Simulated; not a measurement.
# EuN (zincblende): the equilibrium volume, part 2 of 3

Aim: the volume at which the pressure of EuN (zincblende) vanishes. This structure was made by substitution into a known type, so it needn't be the compound's stable form.

DFT PBE+U (U_eff = 6 eV on Eu 4f), scalar-relativistic, plane waves, PAW. Earlier steps stand in the parts before.

### 3 The same volume on a finer mesh

Input file input.yaml:

```yaml
crystal:
  lattice:
    - [0.0, 2.7211441947, 2.7211441947]
    - [2.7211441947, 0.0, 2.7211441947]
    - [2.7211441947, 2.7211441947, 0.0]
  atoms:
    - { symbol: Eu, position: [0.0, 0.0, 0.0], spin: 6.0 }
    - { symbol: "N", position: [0.25, 0.25, 0.25] }
basis:
  ecutwfc: 420
  ecutrho_ratio: 4
kpoints:
  mp_grid: { grid: [10, 10, 10] }
hamiltonian:
  xc: pbe
  hubbard: { sites: [{ species: Eu, l: f, u_eff: 6.0 }] }
scf:
  occupations: { method: gaussian, width: 0.05 }
  lower_state_search: "off"
output:
  forces: true
  stress: true
  eigenvalues: true
  populations: true
  hubbard: { sites: [{ species: Eu, l: f }] }
magnetization:
  spin_polarized: true
checkpoint:
  read: start.run
  write: ck
  compress: false
  write_wavefunctions: false
  write_every: 100000
```

start.run holds the state that an earlier run reached from these same starting moments.

Started as:

```bash
> dft run input.yaml --threads 2 --pin off --max-ram 2662MiB --backend cpu --events-out ev --progress --plain --runs-dir out
```

Output:

```text
checkpoint.read: the saved state is not known to keep all of this run's symmetry; the run is made under 8 of its 24 symmetry operations, on 102 k-points of its mesh in the place of 47
Warning: RAYON_NUM_THREADS=2 ignored (pool sized by the plan → 2); use --threads N
Eu: projections on atomic orbitals take those of the free atom [Kr 4d10] 4f7 5s2 5p6 5d0 6s2, of charge +0.00 (hamiltonian.pseudopotentials.projection_atoms); the dataset's partial waves leave at most 1.0e-3 of an orbital's norm unspanned inside its sphere
N: projections on atomic orbitals take those of the free atom [He] 2s2 2p3, of charge +0.00 (hamiltonian.pseudopotentials.projection_atoms); the dataset's partial waves leave at most 9.3e-9 of an orbital's norm unspanned inside its sphere
Engine: dft, aarch64-unknown-linux-gnu
Pseudopotentials: kind: paw
Pseudopotential: Eu, paw, valence charge 17, recommended cutoff 420 eV (normal), Eu.paw
Pseudopotential: N, paw, valence charge 5, recommended cutoff 420 eV (normal), N.paw
Functional definition: PBE
  parameter kappa = 0.804
  parameter beta = 0.06672455060314922
  exchange = pbe_x(kappa = kappa, mu = beta*pi^2/3)
  correlation = pbe_c(beta = beta)
Crystal: 2 atoms, lattice volume = 40.298 Å³
Basis set: ecut = 420 eV, 749 PW (Γ), exchange–correlation on 54×54×54 points (8 copies of the dense FFT grid, shifted against one another)
Bands: 18, of which v1, the nominal top of the filled ones, is band 11 counted from 1 (10 counted from 0)
Symmetry: 8 space group operations
k-points: 102 of 1000 (time reversal used)
Non-local potential: Eu, projectors of the file, l = 0: 3, l = 1: 2, l = 2: 2, l = 3: 3
Non-local potential: N, projectors of the file, l = 0: 2, l = 1: 2, l = 2: 1
PAW form: soft (Blöchl's): semilocal exchange-correlation on the pseudo side does not see the compensation charge
PAW one-centre angular grid: Eu, 590 points (default); XC on 64 Gauss nodes
PAW one-centre angular grid: N, 110 points (default); XC on 64 Gauss nodes
Initial density: read from a saved state, or passed on in memory by an earlier SCF of this step, an earlier step, the calling program or the single point that the run made first
Stability of the state it starts from, as read at its close in the collinear treatment: not read negative (Ritz values of 1 − χ₀K, real part plus size of imaginary part, from 0.53 to 1.7, by its mixing steps under the symmetry group of the SCF that read it); nothing settles its magnetic order
Starting moments: Σ|m| = 6 μB on 1 of 2 sites; this step starts from the density that it was given
Initial wavefunctions: pseudopotential atomic-orbital guess
Functional: x = pbe(κ = 0.804, μ = 0.2195149727645171), c = pbe(β = 0.06672455060314922)
iter 1 solved again at ethr=8.32e-7 eV; its pass at ethr=3.10e-3 eV (dr2=1.83e-4 eV) is discarded
SCF iter   1: F=—  HF=-9150.919264 eV  |F-HF|=—  |Δ(HF+E_count)|=         —  Δρ=3.64e-4 (↑3.64e-4 ↓2.21e-4)  dr2=1.62e-4  dr2_m=3.31e-6  M=6.000 μB ∫|m|=6.290 μB  β_m=0.30  ethr=8.32e-7  ⟨swp⟩=3.2  Hψ=27253  notcnv=0
preconditioner: auto → none  [insulator: Δε(μ)=0.544 eV  Ē_g=13.345 eV  σ=0.050 eV  W_gap=1.00  n_scr=14 (ndim 8)  ℏωp=26.2 eV  f_vac=0.002  D(μ)=0.00/eV (n_scr^D=0)  ε∞_Penn≈4.8]
SCF iter   2: F=—  HF=-9150.919239 eV  |F-HF|=—  |Δ(HF+E_count)|=   2.54e-5  Δρ=2.28e-4 (↑2.28e-4 ↓1.15e-4)  dr2=3.05e-5  dr2_m=3.05e-6  M=6.000 μB ∫|m|=6.291 μB  β_m=0.30  ethr=7.38e-7  ⟨swp⟩=2.0  Hψ=5036  notcnv=0
SCF iter   3: F=—  HF=-9150.919238 eV  |F-HF|=—  |Δ(HF+E_count)|=   1.38e-6  Δρ=9.28e-5 (↑9.28e-5 ↓3.50e-5)  dr2=4.44e-6  dr2_m=6.35e-7  M=6.000 μB ∫|m|=6.291 μB  β_m=0.38  ethr=1.39e-7  ⟨swp⟩=2.5  Hψ=5224  notcnv=0
SCF iter   4: F=—  HF=-9150.919240 eV  |F-HF|=—  |Δ(HF+E_count)|=   2.73e-6  Δρ=7.98e-5 (↑7.98e-5 ↓2.04e-5)  dr2=2.08e-6  dr2_m=5.54e-7  M=6.000 μB ∫|m|=6.291 μB  β_m=0.44  ethr=2.02e-8  ⟨swp⟩=1.6  Hψ=4085  notcnv=0
SCF iter   5: F=—  HF=-9150.919242 eV  |F-HF|=—  |Δ(HF+E_count)|=   1.82e-6  Δρ=2.26e-5 (↑2.26e-5 ↓8.18e-6)  dr2=1.02e-7  dr2_m=7.56e-8  M=6.000 μB ∫|m|=6.291 μB  β_m=0.72  ethr=9.46e-9  ⟨swp⟩=2.3  Hψ=5731  notcnv=0
iter 6 met the thresholds in force, and the SCF goes on: an eigenvalue changes by 1.15 meV, over its tolerance of 0.50 meV (output.eigenvalues, Limitations)
SCF iter   6: F=-9150.919242 eV  HF=-9150.919242 eV  |F-HF|=2.58e-8  |Δ(HF+E_count)|=   2.24e-7  Δρ=9.66e-6 (↑9.66e-6 ↓2.17e-6)  dr2=3.57e-8  dr2_m=9.83e-9  M=6.000 μB ∫|m|=6.291 μB  β_m=0.77  ethr=4.55e-10  ⟨swp⟩=6.3  Hψ=17581  notcnv=0
SCF iter   7: F=-9150.919242 eV  HF=-9150.919242 eV  |F-HF|=3.00e-10  |Δ(HF+E_count)|=  9.82e-10  Δρ=1.09e-6 (↑1.03e-6 ↓1.09e-6)  dr2=4.30e-11  dr2_m=4.05e-10  M=6.000 μB ∫|m|=6.291 μB  ethr=1.62e-10  ⟨swp⟩=3.0  Hψ=13390  notcnv=0
SCF 1 converged in 7 iterations: F = -9150.919242 eV  dr2 = 4.30e-11
SCF converged after 7 iterations
an eigenvalue changed by more than its tolerance at an iteration that met the thresholds in force, so the SCF went on 1 time: the last check found none over its tolerance
Magnetization: 6.0000 μB (14.0000 up, 8.0000 down)
Absolute magnetization: 6.2914 μB (∫|ρ↑−ρ↓|, with the PAW one-centre terms)
Spin contamination: 0.0356 ħ² per cell (⟨S²⟩ above its minimum at these occupations)
Per-site moments (μB) at R_I (Å): [(5.895470179958949, 0.9720892499879338), (-0.14124886767849293, 0.9720892499879338)]
Free energy (F): -9150.919242 eV
Harris-Foulkes:  -9150.919242 eV  (|F-HF|=3.00e-10)
Internal energy: -9150.919242 eV  (E = F + TS)
E sigma→0 (E₀):  -9150.919242 eV
Fermi energy:    10.220341 eV
--- Per-component energies (eV) ---
  E_band       = -38.674452
  E_kinetic    = 500.181387
  E_local      = -2105.750471  (includes V_loc(G=0)·N_el)
  E_nonlocal   = 469.566534
  E_hartree    = 806.421807
  E_xc         = -248.118437
  E_vxc        = -292.894341  (∫ρ·V_xc dr)
  E_hubbard    = 0.405060  (on-site DFT+U / exact-exchange correction)
  E_vhub       = -17.415650  (the Hubbard potential's part of the band-sum identity)
  E_paw        = -6488.703279  (= ΣΔE_a)
  E_vpaw       = -205.205812  (= ΣTr[D̂ρ^β])
  E_aug_tail   = 0.000092  (compensation charges beyond the density's cutoff)
  E_ewald      = -2084.921936
  E_smearing   = -0.000000  (= −TS)
  E_closure    = -0.000000  (closes the sum)
  Σ components = -9150.919242   (vs F -9150.919242, Δ=0.00e0)
--- Forces (eV/Å), atoms counted from 1 ---
  atom   1  Eu     0.00000000    -0.00000000     0.00000000
  atom   2  N     -0.00000000    -0.00000000     0.00000000
  max |Σ_I F_I| component: 4.16e-17 eV/Å
--- Stress (GPa, compression-positive) ---
       -3.288963      -0.000000       0.000000
       -0.000000      -3.288963       0.000000
       -0.000000       0.000000      -2.769340
  P = ⅓ Tr σ = -3.1158 GPa (-31.158 kbar)
--- Band table (eV; the first three rows and the last of 204) ---
  k-point 0 ↑: bands = ["-31.6994", "-9.9048", "-9.9007", "-9.9007", "-2.0375", "4.3459", "4.3459", "4.5095", "4.6909", "4.8460", "4.8460", "8.2433", "8.2433", "8.2560", "10.5857", "11.6252", "14.6846", "14.7034"]
  k-point 1 ↑: bands = ["-31.6956", "-9.9730", "-9.9111", "-9.9084", "-1.9482", "4.3491", "4.3520", "4.5168", "4.6984", "4.8335", "4.8432", "8.0920", "8.3023", "8.3212", "10.5860", "12.0745", "14.5397", "14.5572"]
  k-point 2 ↑: bands = ["-31.6856", "-10.1511", "-9.9312", "-9.9283", "-1.7307", "4.3591", "4.3682", "4.5273", "4.7161", "4.8072", "4.8371", "7.9086", "8.4446", "8.4857", "10.5837", "13.0407", "14.3409", "14.3573"]
  k-point 101 ↓: bands = ["-28.9693", "-8.8729", "-8.1714", "-8.1714", "-0.8706", "7.3660", "9.8014", "9.8014", "12.5581", "14.0595", "14.2982", "15.1504", "15.1504", "15.2658", "15.2658", "15.2844", "15.7764", "17.2320"]
Occupation matrices written to <dir>
--- Löwdin populations: 2 sites ---
  site symbol       q [e]    m [muB]
     0     Eu     16.3772     6.1278
     1      N      5.5619    -0.1611
  spilling = 0.002767 (of n_electrons = 22.000000)
--- Occupation matrices: 1 shell (run DFT+U table (all-electron-ortho-atomic); ε = 1.12e-4) ---
  Eu0 f_4F: site group Td (-43m)
  Eu0 f_4F up     Tr n = 6.0290  λ = 0.061 0.992 0.995 0.995 0.995 0.996 0.996  [z(x2-y2) 1.00 (T1 1.00) T1(1.00) | xyz 1.00 (A1 1.00) A1(1.00) | 2× xz2 0.26 (T2 0.98) T2(0.98) | z3 1.00 (T2 1.00) T2(1.00) | 2× x(x2-3y2) 0.26 (T1 0.98) T1(0.98)]
  Eu0 f_4F dn     Tr n = 0.0463  λ = 0.004 0.004 0.004 0.008 0.008 0.008 0.009  [z3 1.00 (T2 1.00) T2(1.00) | 2× x(x2-3y2) 0.31 (T2 1.00) T2(1.00) | 2× xz2 0.31 (T1 1.00) T1(1.00) | xyz 1.00 (A1 1.00) A1(1.00) | z(x2-y2) 1.00 (T1 1.00) T1(1.00)]
  Tr n, λ and their labels are of the run-group-symmetrised matrices; stabiliser: 8 of 48 elements of G0×{1,Θ} (closed), max defect 2.6e-15 at τ = 2.4e-5
```

It took 12 s on 2 threads of Arm Neoverse V1, shared host; peak memory 0.49 GiB.

Read off: volume 20.149 Å³/atom, pressure -3.12 GPa, mesh gap 0.53 eV, spin moments in the atoms' spheres Eu 5.90; N -0.14 μB.

### 4 Next volume: 19.731 Å³/atom

Input file input.yaml:

```yaml
crystal:
  lattice:
    - [0.0, 2.7021712843, 2.7021712843]
    - [2.7021712843, 0.0, 2.7021712843]
    - [2.7021712843, 2.7021712843, 0.0]
  atoms:
    - { symbol: Eu, position: [0.0, 0.0, 0.0], spin: 6.49 }
    - { symbol: "N", position: [0.25, 0.25, 0.25] }
basis:
  ecutwfc: 420
  ecutrho_ratio: 4
kpoints:
  mp_grid: { grid: [10, 10, 10] }
hamiltonian:
  xc: pbe
  hubbard:
    sites:
      - { species: Eu, l: f, u_eff: 6.0, starting_ns: start.occupation_matrices }
    ns_hold: { iters: 6 }
scf:
  occupations: { method: gaussian, width: 0.05 }
  lower_state_search: "off"
output:
  forces: true
  stress: true
  eigenvalues: true
  populations: true
  hubbard: { sites: [{ species: Eu, l: f }] }
magnetization:
  spin_polarized: true
```

start.occupation_matrices holds the open shells' occupation matrices from the neighbouring geometry.

Started as:

```bash
> dft run input.yaml --threads 2 --pin off --max-ram 2662MiB --backend cpu --events-out ev --progress --plain --runs-dir out
```

Output:

```text
Warning: crystal.symmetry: narrowed to the stabiliser of the occupation matrices — unitary ops 24 → 8; lowered by the specified shell (site 0, l: f); largest admitted image defect 1.4e-15, smallest excluded 9.3e-1 — at a splitting's scale: the group the occupation matrices' own texture admits
Warning: RAYON_NUM_THREADS=2 ignored (pool sized by the plan → 2); use --threads N
Eu: projections on atomic orbitals take those of the free atom [Kr 4d10] 4f7 5s2 5p6 5d0 6s2, of charge +0.00 (hamiltonian.pseudopotentials.projection_atoms); the dataset's partial waves leave at most 1.0e-3 of an orbital's norm unspanned inside its sphere
N: projections on atomic orbitals take those of the free atom [He] 2s2 2p3, of charge +0.00 (hamiltonian.pseudopotentials.projection_atoms); the dataset's partial waves leave at most 9.3e-9 of an orbital's norm unspanned inside its sphere
hamiltonian.hubbard.sites[].starting_ns: atoms 0 take their starting occupation matrices from start.occupation_matrices, whose run converged (SHA-256 )
[... 9 set-up lines as earlier in the session ...]
Crystal: 2 atoms, lattice volume = 39.461 Å³
Basis set: ecut = 420 eV, 749 PW (Γ), exchange–correlation on 54×54×54 points (8 copies of the dense FFT grid, shifted against one another)
Bands: 19, of which v1, the nominal top of the filled ones, is band 11 counted from 1 (10 counted from 0)
[... 1 set-up line as earlier in the session ...]
k-points: 102 of 1000 (time reversal used)
[... 6 set-up lines as earlier in the session ...]
Starting moments: Σ|m| = 6.49 μB on 1 of 2 sites
[... 2 set-up lines as earlier in the session ...]
SCF iter   1: F=—  HF=-9152.512565 eV  |F-HF|=—  |Δ(HF+E_count)|=         —  Δρ=2.75e-1 (↑2.13e-1 ↓2.75e-1)  dr2=1.74e1  dr2_m=1.91e1  M=6.000 μB ∫|m|=6.243 μB  β_m=1.00  ethr=3.10e-3  ⟨swp⟩=5.7  Hψ=17754  notcnv=0
preconditioner: auto → none  [insulator: Δε(μ)=3.207 eV  Ē_g=14.381 eV  σ=0.050 eV  W_gap=1.00  n_scr=14 (ndim 8)  ℏωp=26.4 eV  f_vac=0.000  D(μ)=0.00/eV (n_scr^D=0)  ε∞_Penn≈4.4]
SCF iter   2: F=—  HF=-9143.432677 eV  |F-HF|=—  |Δ(HF+E_count)|=    9.08e0  Δρ=7.98e-2 (↑7.98e-2 ↓5.32e-2)  dr2=2.73e0  dr2_m=1.00e0  M=6.381 μB ∫|m|=6.614 μB  β_m=1.00  ethr=3.10e-3  ⟨swp⟩=3.9  Hψ=11680  notcnv=0  defer=246
preconditioner: auto → Kerker (q_TF=auto, 2.475 Å⁻¹)  [metal: Δε(μ)=0.001 eV  Ē_g=13.047 eV  σ=0.050 eV  W_gap=0.01  n_scr=14 (ndim 8)  ℏωp=26.4 eV  f_vac=0.000  D(μ)=6.66/eV (n_scr^D=112)]
spin=Collinear: Kerker preconditioning applied to the charge; magnetization (m = ρ↑ − ρ↓) channel mixes plain (no charge-response kernel on spin).
SCF iter   3: F=—  HF=-9145.504517 eV  |F-HF|=—  |Δ(HF+E_count)|=    2.07e0  Δρ=4.02e-2 (↑4.02e-2 ↓1.63e-2)  dr2=1.00e0  dr2_m=1.22e-1  M=6.000 μB ∫|m|=6.226 μB  β_m=0.30  ethr=3.10e-3  ⟨swp⟩=4.0  Hψ=9706  notcnv=0  defer=133
SCF iter   4: F=—  HF=-9148.302799 eV  |F-HF|=—  |Δ(HF+E_count)|=    2.80e0  Δρ=2.04e-2 (↑2.04e-2 ↓1.59e-2)  dr2=1.75e-1  dr2_m=4.69e-2  M=6.000 μB ∫|m|=6.297 μB  β_m=1.00  ethr=3.10e-3  ⟨swp⟩=3.0  Hψ=7839  notcnv=0  defer=221
SCF iter   5: F=—  HF=-9149.918362 eV  |F-HF|=—  |Δ(HF+E_count)|=    1.62e0  Δρ=1.58e-2 (↑1.58e-2 ↓7.41e-3)  dr2=1.88e-1  dr2_m=9.30e-3  M=6.000 μB ∫|m|=6.375 μB  β_m=1.00  ethr=7.97e-4  ⟨swp⟩=2.4  Hψ=8706  notcnv=0  defer=197
SCF iter   6: F=—  HF=-9150.520389 eV  |F-HF|=—  |Δ(HF+E_count)|=   6.02e-1  Δρ=1.16e-2 (↑1.16e-2 ↓5.91e-3)  dr2=9.86e-2  dr2_m=6.37e-3  M=6.000 μB ∫|m|=6.353 μB  β_m=1.00  ethr=7.97e-4  ⟨swp⟩=2.8  Hψ=6500  notcnv=0  defer=197
SCF iter   7: F=—  HF=-9150.725016 eV  |F-HF|=—  |Δ(HF+E_count)|=   2.05e-1  Δρ=5.85e-3 (↑5.85e-3 ↓8.95e-4)  dr2=1.36e-2  dr2_m=3.33e-3  M=6.000 μB ∫|m|=6.286 μB  β_m=0.30  ethr=4.48e-4  ⟨swp⟩=3.3  Hψ=8684  notcnv=0  defer=197
Mixer restart at iter 7: flushing history
SCF iter   8: F=—  HF=-9150.827641 eV  |F-HF|=—  |Δ(HF+E_count)|=         —  Δρ=4.25e-3 (↑4.25e-3 ↓5.86e-4)  dr2=6.16e-3  dr2_m=1.86e-3  M=6.000 μB ∫|m|=6.286 μB  β_m=0.30  ethr=6.20e-5  ⟨swp⟩=2.0  Hψ=7790  notcnv=0  defer=218
Mixer restart at iter 8: flushing history
spin-set hold released at iteration 8 (site moments contracting): the magnetisation degrees of freedom join the quasi-Newton model from the next iteration; the mixer history was flushed
SCF iter   9: F=—  HF=-9150.878043 eV  |F-HF|=—  |Δ(HF+E_count)|=   5.04e-2  Δρ=2.15e-3 (↑2.15e-3 ↓9.49e-4)  dr2=8.25e-4  dr2_m=8.00e-4  M=6.000 μB ∫|m|=6.289 μB  β_m=0.65  ethr=2.80e-5  ⟨swp⟩=2.0  Hψ=6588  notcnv=0  defer=218
SCF iter  10: F=—  HF=-9150.932299 eV  |F-HF|=—  |Δ(HF+E_count)|=   5.43e-2  Δρ=3.51e-3 (↑3.51e-3 ↓9.87e-4)  dr2=6.18e-3  dr2_m=1.06e-3  M=6.000 μB ∫|m|=6.277 μB  β_m=0.53  ethr=3.75e-6  ⟨swp⟩=3.6  Hψ=9040  notcnv=0  defer=218
SCF iter  11: F=—  HF=-9150.930471 eV  |F-HF|=—  |Δ(HF+E_count)|=   1.83e-3  Δρ=6.77e-4 (↑6.77e-4 ↓4.14e-4)  dr2=6.82e-5  dr2_m=9.95e-5  M=6.000 μB ∫|m|=6.284 μB  β_m=0.76  ethr=3.75e-6  ⟨swp⟩=2.5  Hψ=7344  notcnv=0  defer=218
SCF iter  12: F=—  HF=-9150.930536 eV  |F-HF|=—  |Δ(HF+E_count)|=   6.45e-5  Δρ=1.42e-4 (↑1.42e-4 ↓1.02e-4)  dr2=2.77e-5  dr2_m=1.49e-6  M=6.000 μB ∫|m|=6.283 μB  β_m=0.77  ethr=3.10e-7  ⟨swp⟩=2.3  Hψ=6298  notcnv=0  defer=221
SCF iter  13: F=—  HF=-9150.930539 eV  |F-HF|=—  |Δ(HF+E_count)|=   3.39e-6  Δρ=5.34e-5 (↑4.45e-5 ↓5.34e-5)  dr2=3.91e-6  dr2_m=6.58e-8  M=6.000 μB ∫|m|=6.283 μB  β_m=0.77  ethr=1.26e-7  ⟨swp⟩=2.1  Hψ=5086  notcnv=0  defer=221
SCF iter  14: F=—  HF=-9150.930541 eV  |F-HF|=—  |Δ(HF+E_count)|=   1.59e-6  Δρ=2.91e-5 (↑2.91e-5 ↓2.37e-5)  dr2=1.82e-6  dr2_m=1.90e-8  M=6.000 μB ∫|m|=6.283 μB  β_m=0.88  ethr=1.78e-8  ⟨swp⟩=2.1  Hψ=5020  notcnv=0  defer=221
SCF iter  15: F=—  HF=-9150.930542 eV  |F-HF|=—  |Δ(HF+E_count)|=   1.22e-6  Δρ=8.51e-6 (↑8.51e-6 ↓8.49e-6)  dr2=2.20e-7  dr2_m=3.02e-10  M=6.000 μB ∫|m|=6.283 μB  β_m=0.94  ethr=8.26e-9  ⟨swp⟩=2.8  Hψ=5569  notcnv=0  defer=221
SCF iter  16: F=-9150.930542 eV  HF=-9150.930542 eV  |F-HF|=1.75e-9  |Δ(HF+E_count)|=   1.36e-7  Δρ=2.55e-6 (↑2.15e-6 ↓2.55e-6)  dr2=1.44e-8  dr2_m=7.22e-11  M=6.000 μB ∫|m|=6.283 μB  ethr=4.55e-10  ⟨swp⟩=11.7  Hψ=20166  notcnv=0
SCF 1 converged in 16 iterations: F = -9150.930542 eV  dr2 = 1.44e-8
SCF converged after 16 iterations
Magnetization: 6.0000 μB (14.0000 up, 8.0000 down)
Absolute magnetization: 6.2826 μB (∫|ρ↑−ρ↓|, with the PAW one-centre terms)
Spin contamination: 0.0326 ħ² per cell (⟨S²⟩ above its minimum at these occupations)
Per-site moments (μB) at R_I (Å): [(5.884168519006122, 0.9653114532520068), (-0.13702202386080972, 0.9653114532520068)]
Free energy (F): -9150.930542 eV
Harris-Foulkes:  -9150.930542 eV  (|F-HF|=1.75e-9)
Internal energy: -9150.930542 eV  (E = F + TS)
E sigma→0 (E₀):  -9150.930542 eV
Fermi energy:    10.543885 eV
--- Per-component energies (eV) ---
  E_band       = -32.018009
  E_kinetic    = 501.379447
  E_local      = -2083.787698  (includes V_loc(G=0)·N_el)
  E_nonlocal   = 469.198329
  E_hartree    = 798.522901
  E_xc         = -248.529030
  E_vxc        = -293.443485  (∫ρ·V_xc dr)
  E_hubbard    = 0.401245  (on-site DFT+U / exact-exchange correction)
  E_vhub       = -17.417298  (the Hubbard potential's part of the band-sum identity)
  E_paw        = -6488.554910  (= ΣΔE_a)
  E_vpaw       = -204.993836  (= ΣTr[D̂ρ^β])
  E_aug_tail   = 0.000092  (compensation charges beyond the density's cutoff)
  E_ewald      = -2099.560918
  E_smearing   = -0.000000  (= −TS)
  E_closure    = 0.000000  (closes the sum)
  Σ components = -9150.930542   (vs F -9150.930542, Δ=0.00e0)
--- Specified on-site occupations, and those of the state reported ---
  electrons in the specified blocks: 6.0753 specified, 6.0733 found
  site 0 (l=f) ↑: largest change of an orbital's occupation 0.0036; electrons 6.0290 specified, 6.0252 found; spectral distance 0.0036
  site 0 (l=f) ↓: largest change of an orbital's occupation 0.0004; electrons 0.0463 specified, 0.0480 found; spectral distance 0.0007
--- Forces (eV/Å), atoms counted from 1 ---
  atom   1  Eu     0.00000000     0.00000000     0.00000000
  atom   2  N     -0.00000000     0.00000000     0.00000000
  max |Σ_I F_I| component: 5.55e-17 eV/Å
--- Stress (GPa, compression-positive) ---
       -1.352940       0.000000       0.000000
       -0.000000      -1.352940       0.000000
        0.000000       0.000000      -0.815310
  P = ⅓ Tr σ = -1.1737 GPa (-11.737 kbar)
--- Band table (eV; the first three rows and the last of 204) ---
  k-point 0 ↑: bands = ["-31.3602", "-9.5606", "-9.5566", "-9.5566", "-1.8152", "4.6753", "4.6753", "4.8455", "5.0200", "5.1882", "5.1882", "8.4652", "8.4652", "8.4797", "10.9508", "11.9678", "15.0253", "15.0439", "18.3624"]
  k-point 1 ↑: bands = ["-31.3560", "-9.6354", "-9.5675", "-9.5649", "-1.7202", "4.6789", "4.6820", "4.8538", "5.0281", "5.1748", "5.1851", "8.3177", "8.5266", "8.5473", "10.9509", "12.4193", "14.8751", "14.8924", "18.1105"]
  k-point 2 ↑: bands = ["-31.3449", "-9.8291", "-9.5892", "-9.5865", "-1.4899", "4.6899", "4.6998", "4.8663", "5.0475", "5.1466", "5.1784", "8.1411", "8.6735", "8.7175", "10.9478", "13.3913", "14.6699", "14.6862", "17.6059"]
  k-point 101 ↓: bands = ["-28.6280", "-8.6063", "-7.8501", "-7.8501", "-0.5699", "7.5769", "10.0907", "10.0907", "12.8694", "14.3857", "14.6109", "15.4851", "15.4851", "15.6048", "15.6048", "15.6242", "16.1424", "17.6265", "18.2442"]
Occupation matrices written to <dir>
--- Löwdin populations: 2 sites ---
  site symbol       q [e]    m [muB]
     0     Eu     16.3906     6.1228
     1      N      5.5503    -0.1555
  spilling = 0.002687 (of n_electrons = 22.000000)
--- Occupation matrices: 1 shell (run DFT+U table (all-electron-ortho-atomic); ε = 1.03e-3) ---
  Eu0 f_4F: site group Td (-43m)
  Eu0 f_4F up     Tr n = 6.0252  λ = 0.057 0.992 0.995 0.995 0.995 0.996 0.996  [z(x2-y2) 1.00 (T1 1.00) T1(1.00) | xyz 1.00 (A1 1.00) A1(1.00) | 5× z3 0.20 (T2 0.60) T2(0.60)]
  Eu0 f_4F dn     Tr n = 0.0480  λ = 0.005 0.005 0.005 0.008 0.008 0.009 0.010  [3× z3 0.33 (T2 1.00) T2(1.00) | 3× xyz 0.33 (T1 0.67) T1(0.67) | z(x2-y2) 1.00 (T1 1.00) T1(1.00)]
  specified occupation → Eu0 f_4F up: matrix, ‖Δ‖_F = 0.0036, Tr Δ = +0.0037, displaced = 0.0019, d_λ = 0.0036; orbital distance = 0.0000
  specified occupation → Eu0 f_4F dn: matrix, ‖Δ‖_F = 0.0007, Tr Δ = -0.0017, displaced = 0.0009, d_λ = 0.0007; orbital distance = 0.0000
  Tr n, λ and their labels are of the run-group-symmetrised matrices; stabiliser: 8 of 48 elements of G0×{1,Θ} (closed), max defect 2.6e-15 at τ = 2.2e-4
```

Wall time 18 s (2 threads of Arm Neoverse V1, shared host); peak memory 0.46 GiB.

In short: volume 19.731 Å³/atom, pressure -1.17 GPa, gap on the mesh 0.60 eV, spin moments in the atoms' spheres Eu 5.88; N -0.14 μB.

[end of part 2 of 3]
